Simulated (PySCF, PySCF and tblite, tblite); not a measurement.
# C5H7BrO4: a path driven as rotation about a bond, and NMR exchange, part 2 of 2

PySCF and tblite. Atoms count from 0.

## 9. The path in numbers

Job settings and geometry (Å):

```
{"job": {"smiles": "COC(=O)C(Br)=C(O)OC", "charge": 0, "mult": 1, "motion": "rotation", "what": "diene or enone", "atoms": [2, 4], "drives": [{"terms": [["t", [1, 2, 4, 5], 0.25], ["t", [1, 2, 4, 6], 0.25], ["t", [3, 2, 4, 5], 0.25], ["t", [3, 2, 4, 6], 0.25]], "by": 180, "n": 12}], "study": "path", "level": {"kind": "nmr", "xc": "revPBE", "basis": "pcSseg-1"}, "fields": [400, 600, 700], "first": 1, "seed": 887, "kind": "path"}, "charge": 0, "multiplicity": 1}
C     -3.436765    -0.999687    -0.028785
O     -2.445706    -0.016512     0.219201
C     -1.186392    -0.382337     0.017491
O     -0.859190    -1.507361    -0.365530
C     -0.217863     0.643569     0.282607
Br    -0.795532     2.342931     0.866490
C      1.120066     0.403572     0.118081
O      1.577910    -0.767707    -0.288488
O      1.998310     1.358658     0.368053
C      3.370957     1.052734     0.179698
H     -3.281279    -1.866999     0.616258
H     -3.397738    -1.324403    -1.070664
H     -4.389546    -0.525201     0.189576
H      0.784518    -1.369152    -0.429729
H      3.566360     0.778418    -0.858806
H      3.908744     1.960975     0.439376
H      3.676147     0.230534     0.829891
```

The log of the run:

```text
stationary points (kcal/mol above the start)
  n  kind          group   xTB      DFT    lowest mode
  0  minimum      Cs       0.00     0.00      54.4
  1  saddle       C1      17.56    23.30     -80.0
  2  minimum      Cs       7.02     6.86      54.7

GFN2-xTB energies: T/K, barrier G, reaction G (kcal/mol), k forward, k back (1/s)
 150.00    17.16     7.07   6.17e-13     0.0124
 200.00    17.16     7.05   1.49e-06       74.6
 250.00    17.16     7.02     0.0103   1.41e+04
 298.15    17.18     6.98       3.18   4.19e+05
 350.00    17.20     6.94        264   5.73e+06
 400.00    17.23     6.90   6.39e+03   3.76e+07
 500.00    17.32     6.80    5.6e+05   5.27e+08

revPBE/pcSseg-1 + D3(BJ) energies: T/K, barrier G, reaction G (kcal/mol), k forward, k back (1/s)
 150.00    22.90     6.91   2.67e-21   3.15e-11
 200.00    22.90     6.89   7.92e-13   2.67e-05
 250.00    22.91     6.86   9.87e-08     0.0979
 298.15    22.92     6.83   0.000197       19.8
 350.00    22.94     6.79     0.0687   1.19e+03
 400.00    22.98     6.74       4.67   2.25e+04
 500.00    23.06     6.65   1.73e+03   1.39e+06
```

Barriers by level (kcal/mol; entropies in cal/(mol K)). Zero-point and thermal terms come from xTB in every row. ΔG‡ leaves symmetry out; the rate counts equivalent paths (a factor of 2); effective ΔG‡, where given, is the barrier that would give that rate by Eyring's equation alone:

| level | ΔE‡ | with zero-point | ΔH‡ | ΔS‡ | ΔG‡ (298 K) | ΔE of reaction | k at 298 K (1/s) | effective ΔG‡ |
| --- | --- | --- | --- | --- | --- | --- | --- | --- |
| GFN2-xTB | 17.56 | 17.26 | 17.25 | 0.2 | 17.18 | 7.02 | 3.2 | 16.77 |
| revPBE/pcSseg-1 + D3(BJ) | 23.30 | 23.00 | 22.99 | 0.2 | 22.92 | 6.86 | 0.0002 | 22.51 |

Sites that the driver pairs across this motion, and where their lines would merge (no couplings; faster rotations or exchange between molecules can average them sooner):

| nucleus | sites: shielding (ppm) | proton frequency (MHz) | spread (Hz) | coalescence (K) | lines at 298 K |
| --- | --- | --- | --- | --- | --- |
| 17O | O3: 13.4; O3 (end): -81.7 | 700 | 9032 | not given | – |
| 1H | H13: 18.24; H13 (end): 22.49 | 700 | 2969 | not given | – |
| 17O | O1: 146.5; O1 (end): 166.2 | 700 | 1873 | not given | – |
| 13C | C2: 11.3; C2 (end): 21.0 | 700 | 1701 | not given | – |
| 17O | O7: 155.5; O7 (end): 168.1 | 700 | 1193 | not given | – |
| 13C | C4: 103.3; C4 (end): 97.7 | 700 | 987 | not given | – |
| 13C | C6: 11.9; C6 (end): 15.3 | 700 | 596 | not given | – |
| 17O | O8: 182.0; O8 (end): 185.9 | 700 | 373 | not given | – |

A dash: the driver gave no coalescence for this row (it judged the minor form too scarce).

Rows that set an atom against itself at the end compare its shielding in the two forms.

Lines of quadrupolar nuclei are broad, so their coalescence could hardly be seen.

## 10. Shieldings, start: revPBE/STO-3G

Job settings and geometry (Å):

```
{"job": {"kind": "nmr", "xc": "revPBE", "basis": "STO-3G", "pop": false}, "charge": 0, "multiplicity": 1}
C     -3.436765    -0.999687    -0.028785
O     -2.445706    -0.016512     0.219201
C     -1.186392    -0.382337     0.017491
O     -0.859190    -1.507361    -0.365530
C     -0.217863     0.643569     0.282607
Br    -0.795532     2.342931     0.866490
C      1.120066     0.403572     0.118081
O      1.577910    -0.767707    -0.288488
O      1.998310     1.358658     0.368053
C      3.370957     1.052734     0.179698
H     -3.281279    -1.866999     0.616258
H     -3.397738    -1.324403    -1.070664
H     -4.389546    -0.525201     0.189576
H      0.784518    -1.369152    -0.429729
H      3.566360     0.778418    -0.858806
H      3.908744     1.960975     0.439376
H      3.676147     0.230534     0.829891
```

The log of the run:

```text
coarse grid: 71256 points
cycle   1  E = -3034.4577054164  dE = -1.289e+00  |g| = 9.511e-01  |ddm| = 5.732e+00
cycle   2  E = -3033.8256805707  dE =  6.320e-01  |g| = 1.780e+00  |ddm| = 3.465e+00
cycle   3  E = -3034.6427630581  dE = -8.171e-01  |g| = 6.080e-01  |ddm| = 2.650e+00
cycle   4  E = -3034.7526656856  dE = -1.099e-01  |g| = 1.539e-01  |ddm| = 1.007e+00
cycle   5  E = -3034.7589715370  dE = -6.306e-03  |g| = 5.725e-02  |ddm| = 2.449e-01
cycle   6  E = -3034.7600347390  dE = -1.063e-03  |g| = 1.341e-02  |ddm| = 9.392e-02
cycle   7  E = -3034.7600734017  dE = -3.866e-05  |g| = 7.379e-03  |ddm| = 2.891e-02
cycle   8  E = -3034.7600927985  dE = -1.940e-05  |g| = 2.010e-03  |ddm| = 1.696e-02
cycle   9  E = -3034.7600940987  dE = -1.300e-06  |g| = 1.322e-03  |ddm| = 5.118e-03
final grid: 151552 points
cycle  10  E = -3034.7601435546  dE =  2.557e-06  |g| = 3.141e-03  |ddm| = 6.003e-03
cycle  11  E = -3034.7601265329  dE =  1.702e-05  |g| = 7.975e-03  |ddm| = 1.535e-02
cycle  12  E = -3034.7601464559  dE = -1.992e-05  |g| = 7.632e-04  |ddm| = 1.143e-02
cycle  13  E = -3034.7601466357  dE = -1.797e-07  |g| = 9.080e-05  |ddm| = 1.063e-03
cycle  14  E = -3034.7601466388  dE = -3.125e-09  |g| = 2.150e-05  |ddm| = 1.857e-04
cycle  15  E = -3034.7601466389  dE = -1.537e-10  |g| = 4.330e-06  |ddm| = 3.726e-05
converged SCF energy = -3034.7601466389

GIAO shielding tensors (ppm)
atom      isotropic    diamagn.    paramagn.     s11        s22        s33       span
  0 C      183.342     244.472     -61.130    161.827    164.210    223.989     62.162
  1 O      247.256     378.501    -131.246    116.170    303.918    321.678    205.508
  2 C      117.953     263.086    -145.133     61.251    145.946    146.661     85.410
  3 O       76.812     388.005    -311.193   -152.283    -19.078    401.797    554.080
  4 C      157.873     259.289    -101.416    126.691    163.017    183.909     57.218
  5 Br    2681.921    3097.850    -415.930   2439.521   2638.295   2967.946    528.426
  6 C      109.928     261.961    -152.034     76.208    106.326    147.250     71.042
  7 O      250.075     382.169    -132.095    128.460    264.377    357.386    228.926
  8 O      279.955     376.682     -96.727    185.999    314.200    339.666    153.667
  9 C      182.235     243.927     -61.692    159.644    161.875    225.185     65.541
 10 H       30.181      29.662       0.520     26.185     27.981     36.378     10.193
 11 H       30.182      29.771       0.411     26.190     27.973     36.384     10.194
 12 H       30.159      27.856       2.302     25.832     27.918     36.727     10.895
 13 H       23.207      31.226      -8.019     13.327     24.240     32.055     18.729
 14 H       30.031      29.715       0.317     25.798     27.957     36.339     10.541
 15 H       29.888      27.614       2.274     25.275     27.652     36.736     11.462
 16 H       30.028      29.602       0.426     25.787     27.969     36.329     10.542
```

It took 18 s on 1 thread of Arm Neoverse V1, shared host; peak memory 0.47 GiB.

This run: HOMO -1.81 eV, LUMO 1.86 eV; dipole 1.85 D.

The input is unsound on purpose (minimal basis), so these values are not to be used.

## 11. Single-point energy, saddle of leg 1: revPBE/STO-3G

Job settings and geometry (Å):

```
{"job": {"kind": "sp", "xc": "revPBE", "basis": "STO-3G", "pop": false}, "charge": 0, "multiplicity": 1}
C     -3.154147    -1.021554    -0.636075
O     -1.988818    -0.228718    -0.432961
C     -1.308600    -0.402434     0.703678
O     -1.566002    -1.228968     1.536477
C     -0.173877     0.563521     0.779990
Br    -0.550451     2.148024     1.745477
C      1.038701     0.396057     0.232956
O      1.397071    -0.709863    -0.462221
O      1.979485     1.334111     0.358715
C      3.248357     1.073289    -0.214553
H     -3.111454    -1.917475    -0.013913
H     -3.183217    -1.282874    -1.692126
H     -4.034684    -0.434475    -0.371790
H      0.687126    -1.360709    -0.475229
H      3.169024     0.939464    -1.295523
H      3.850182     1.950221     0.011426
H      3.701302     0.182382     0.225674
```

The log of the run:

```text
coarse grid: 71256 points
cycle   1  E = -3034.4010015589  dE = -1.335e+00  |g| = 9.634e-01  |ddm| = 5.742e+00
cycle   2  E = -3033.3721285840  dE =  1.029e+00  |g| = 2.189e+00  |ddm| = 3.796e+00
cycle   3  E = -3034.4687364467  dE = -1.097e+00  |g| = 9.177e-01  |ddm| = 3.084e+00
cycle   4  E = -3034.7021083631  dE = -2.334e-01  |g| = 1.916e-01  |ddm| = 1.325e+00
cycle   5  E = -3034.7129418703  dE = -1.083e-02  |g| = 6.151e-02  |ddm| = 3.205e-01
cycle   6  E = -3034.7139047083  dE = -9.628e-04  |g| = 2.649e-02  |ddm| = 1.044e-01
cycle   7  E = -3034.7141059803  dE = -2.013e-04  |g| = 1.099e-02  |ddm| = 5.534e-02
cycle   8  E = -3034.7141454663  dE = -3.949e-05  |g| = 3.324e-03  |ddm| = 2.200e-02
cycle   9  E = -3034.7141490376  dE = -3.571e-06  |g| = 9.656e-04  |ddm| = 5.735e-03
final grid: 151552 points
cycle  10  E = -3034.7141416456  dE =  5.902e-07  |g| = 1.689e-03  |ddm| = 4.171e-03
cycle  11  E = -3034.7141388349  dE =  2.811e-06  |g| = 3.431e-03  |ddm| = 7.308e-03
cycle  12  E = -3034.7141423290  dE = -3.494e-06  |g| = 9.181e-04  |ddm| = 5.270e-03
cycle  13  E = -3034.7141425804  dE = -2.515e-07  |g| = 1.263e-04  |ddm| = 1.244e-03
cycle  14  E = -3034.7141425854  dE = -4.947e-09  |g| = 3.232e-05  |ddm| = 1.973e-04
cycle  15  E = -3034.7141425858  dE = -4.020e-10  |g| = 5.001e-06  |ddm| = 6.011e-05
converged SCF energy = -3034.7141425858
```

Wall time 13 s (1 thread of Arm Neoverse V1, shared host); peak memory 0.47 GiB.

Key values: HOMO -1.63 eV, LUMO 2.00 eV; dipole 3.23 D.

The input is unsound on purpose (minimal basis), so these values are not to be used.

## 12. Shieldings, end: revPBE/STO-3G

Job settings and geometry (Å):

```
{"job": {"kind": "nmr", "xc": "revPBE", "basis": "STO-3G", "pop": false}, "charge": 0, "multiplicity": 1}
C     -2.771853    -1.401489    -0.559152
O     -1.522571    -0.773531    -0.294271
C     -1.493365     0.006161     0.837919
O     -2.456135     0.142848     1.542743
C     -0.195934     0.611715     1.050856
Br    -0.075973     1.702866     2.593893
C      0.921830     0.484725     0.283702
O      0.992238    -0.247213    -0.830577
O      2.027494     1.118465     0.642854
C      3.176952     0.963584    -0.172372
H     -3.042747    -2.063448     0.264915
H     -2.635695    -1.966697    -1.477549
H     -3.553128    -0.649448    -0.680019
H      0.129387    -0.667933    -1.002859
H      2.986825     1.325162    -1.184931
H      3.950126     1.562003     0.302846
H      3.483147    -0.083553    -0.217102
```

The log of the run:

```text
coarse grid: 71256 points
cycle   1  E = -3034.4096202506  dE = -1.291e+00  |g| = 9.888e-01  |ddm| = 5.723e+00
cycle   2  E = -3031.0078285454  dE =  3.402e+00  |g| = 2.762e+00  |ddm| = 4.914e+00
cycle   3  E = -3034.0722442981  dE = -3.064e+00  |g| = 1.219e+00  |ddm| = 4.790e+00
cycle   4  E = -3034.7363115296  dE = -6.641e-01  |g| = 1.509e-01  |ddm| = 2.390e+00
cycle   5  E = -3034.7231418098  dE =  1.317e-02  |g| = 2.337e-01  |ddm| = 7.037e-01
cycle   6  E = -3034.7447142653  dE = -2.157e-02  |g| = 4.120e-02  |ddm| = 4.408e-01
cycle   7  E = -3034.7451035993  dE = -3.893e-04  |g| = 2.164e-02  |ddm| = 8.005e-02
cycle   8  E = -3034.7452686483  dE = -1.650e-04  |g| = 4.022e-03  |ddm| = 3.898e-02
cycle   9  E = -3034.7452733772  dE = -4.729e-06  |g| = 2.091e-03  |ddm| = 9.206e-03
final grid: 151552 points
cycle  10  E = -3034.7452527873  dE =  3.411e-06  |g| = 3.865e-03  |ddm| = 8.204e-03
cycle  11  E = -3034.7452351291  dE =  1.766e-05  |g| = 8.222e-03  |ddm| = 1.744e-02
cycle  12  E = -3034.7452564443  dE = -2.132e-05  |g| = 1.863e-03  |ddm| = 1.351e-02
cycle  13  E = -3034.7452575396  dE = -1.095e-06  |g| = 2.789e-04  |ddm| = 2.763e-03
cycle  14  E = -3034.7452575632  dE = -2.366e-08  |g| = 4.471e-05  |ddm| = 3.940e-04
cycle  15  E = -3034.7452575637  dE = -4.966e-10  |g| = 1.645e-05  |ddm| = 8.182e-05
converged SCF energy = -3034.7452575637

GIAO shielding tensors (ppm)
atom      isotropic    diamagn.    paramagn.     s11        s22        s33       span
  0 C      184.135     245.602     -61.467    161.873    166.921    223.611     61.738
  1 O      259.759     384.707    -124.949    117.732    304.413    357.131    239.399
  2 C      127.795     260.108    -132.313     59.296    140.484    183.604    124.308
  3 O      -17.465     384.458    -401.922   -360.854    -66.060    374.520    735.374
  4 C      154.340     257.802    -103.462    137.293    151.506    174.220     36.928
  5 Br    2645.035    3096.938    -451.903   2429.857   2542.357   2962.891    533.034
  6 C      110.255     260.575    -150.320     75.665    109.406    145.694     70.029
  7 O      247.291     381.126    -133.835    153.686    258.749    329.437    175.751
  8 O      285.399     374.339     -88.940    198.761    318.996    338.439    139.678
  9 C      182.253     244.252     -61.999    159.674    161.633    225.451     65.776
 10 H       30.230      29.449       0.781     26.183     28.086     36.420     10.237
 11 H       30.579      30.092       0.487     26.507     28.110     37.118     10.610
 12 H       30.208      29.492       0.717     26.161     28.098     36.365     10.204
 13 H       26.023      32.052      -6.030     16.656     27.067     34.345     17.688
 14 H       30.002      30.046      -0.044     25.718     27.931     36.356     10.638
 15 H       29.847      27.474       2.373     25.080     27.667     36.793     11.713
 16 H       30.011      29.989       0.021     25.741     27.919     36.372     10.631
```

Wall time 18 s (1 thread of Arm Neoverse V1, shared host); peak memory 0.48 GiB.

This run: HOMO -1.87 eV, LUMO 1.93 eV; dipole 4.34 D.

The input is unsound on purpose (minimal basis), so these values are not to be used.

## 13. Second level: revPBE/STO-3G + D3(BJ)

Job settings and geometry (Å):

```
{"job": {"smiles": "COC(=O)C(Br)=C(O)OC", "charge": 0, "mult": 1, "motion": "rotation", "what": "diene or enone", "atoms": [2, 4], "drives": [{"terms": [["t", [1, 2, 4, 5], 0.25], ["t", [1, 2, 4, 6], 0.25], ["t", [3, 2, 4, 5], 0.25], ["t", [3, 2, 4, 6], 0.25]], "by": 180, "n": 12}], "study": "path", "level": {"kind": "nmr", "xc": "revPBE", "basis": "STO-3G", "bad": "minimal basis"}, "fields": [400, 600, 700], "first": 1, "seed": 887, "kind": "pathvar"}, "charge": 0, "multiplicity": 1}
C     -3.436765    -0.999687    -0.028785
O     -2.445706    -0.016512     0.219201
C     -1.186392    -0.382337     0.017491
O     -0.859190    -1.507361    -0.365530
C     -0.217863     0.643569     0.282607
Br    -0.795532     2.342931     0.866490
C      1.120066     0.403572     0.118081
O      1.577910    -0.767707    -0.288488
O      1.998310     1.358658     0.368053
C      3.370957     1.052734     0.179698
H     -3.281279    -1.866999     0.616258
H     -3.397738    -1.324403    -1.070664
H     -4.389546    -0.525201     0.189576
H      0.784518    -1.369152    -0.429729
H      3.566360     0.778418    -0.858806
H      3.908744     1.960975     0.439376
H      3.676147     0.230534     0.829891
```

The log of the run:

```text
stationary points (kcal/mol above the start)
  n  kind          group   xTB      DFT    lowest mode
  0  minimum      Cs       0.00     0.00      54.4
  1  saddle       C1      17.56    29.40     -80.0
  2  minimum      Cs       7.02     9.33      54.7

GFN2-xTB energies: T/K, barrier G, reaction G (kcal/mol), k forward, k back (1/s)
 150.00    17.16     7.07   6.17e-13     0.0124
 200.00    17.16     7.05   1.49e-06       74.6
 250.00    17.16     7.02     0.0103   1.41e+04
 298.15    17.18     6.98       3.18   4.19e+05
 350.00    17.20     6.94        264   5.73e+06
 400.00    17.23     6.90   6.39e+03   3.76e+07
 500.00    17.32     6.80    5.6e+05   5.27e+08

revPBE/pcSseg-1 + D3(BJ) energies: T/K, barrier G, reaction G (kcal/mol), k forward, k back (1/s)
 150.00    22.90     6.91   2.67e-21   3.15e-11
 200.00    22.90     6.89   7.92e-13   2.67e-05
 250.00    22.91     6.86   9.87e-08     0.0979
 298.15    22.92     6.83   0.000197       19.8
 350.00    22.94     6.79     0.0687   1.19e+03
 400.00    22.98     6.74       4.67   2.25e+04
 500.00    23.06     6.65   1.73e+03   1.39e+06

revPBE/STO-3G + D3(BJ) energies: T/K, barrier G, reaction G (kcal/mol), k forward, k back (1/s)
 150.00    29.00     9.39   3.53e-30   1.67e-16
 200.00    28.99     9.36   1.74e-19   2.94e-09
 250.00    29.00     9.33   4.65e-13   6.68e-05
 298.15    29.01     9.30   6.72e-09      0.044
 350.00    29.04     9.26   1.08e-05        6.5
 400.00    29.07     9.21    0.00219        236
 500.00    29.16     9.12       3.76   3.63e+04
```

This level is unsound on purpose: minimal basis. Its values are not to be used.

Barriers by level (kcal/mol; entropies in cal/(mol K)). Zero-point and thermal terms come from xTB in every row. ΔG‡ leaves symmetry out; the rate counts equivalent paths (a factor of 2); effective ΔG‡, where given, is the barrier that would give that rate by Eyring's equation alone:

| level | ΔE‡ | with zero-point | ΔH‡ | ΔS‡ | ΔG‡ (298 K) | ΔE of reaction | k at 298 K (1/s) | effective ΔG‡ |
| --- | --- | --- | --- | --- | --- | --- | --- | --- |
| GFN2-xTB | 17.56 | 17.26 | 17.25 | 0.2 | 17.18 | 7.02 | 3.2 | 16.77 |
| revPBE/pcSseg-1 + D3(BJ) | 23.30 | 23.00 | 22.99 | 0.2 | 22.92 | 6.86 | 0.0002 | 22.51 |
| revPBE/STO-3G + D3(BJ) | 29.40 | 29.09 | 29.08 | 0.2 | 29.01 | 9.33 | 6.7e-09 | 28.60 |

## 14. Results

The summary covers parts 1 to 2.

| quantity | value |
| --- | --- |
| barrier (revPBE/pcSseg-1 + D3(BJ)) | ΔE‡ 23.3, ΔG‡(298 K) 22.9 kcal/mol |
| barrier (GFN2-xTB) | ΔE‡ 17.6 kcal/mol |
| rate at 298 K | 0.0002 s⁻¹ |
| end of the path | 6.9 kcal/mol from the start |

**Reading.** DFT puts the top 23.3 kcal/mol above the start (xTB: 17.6); the rate from the DFT barrier is 0.0002 s⁻¹ at 298 K. An error of 1.4 kcal/mol changes that rate tenfold.
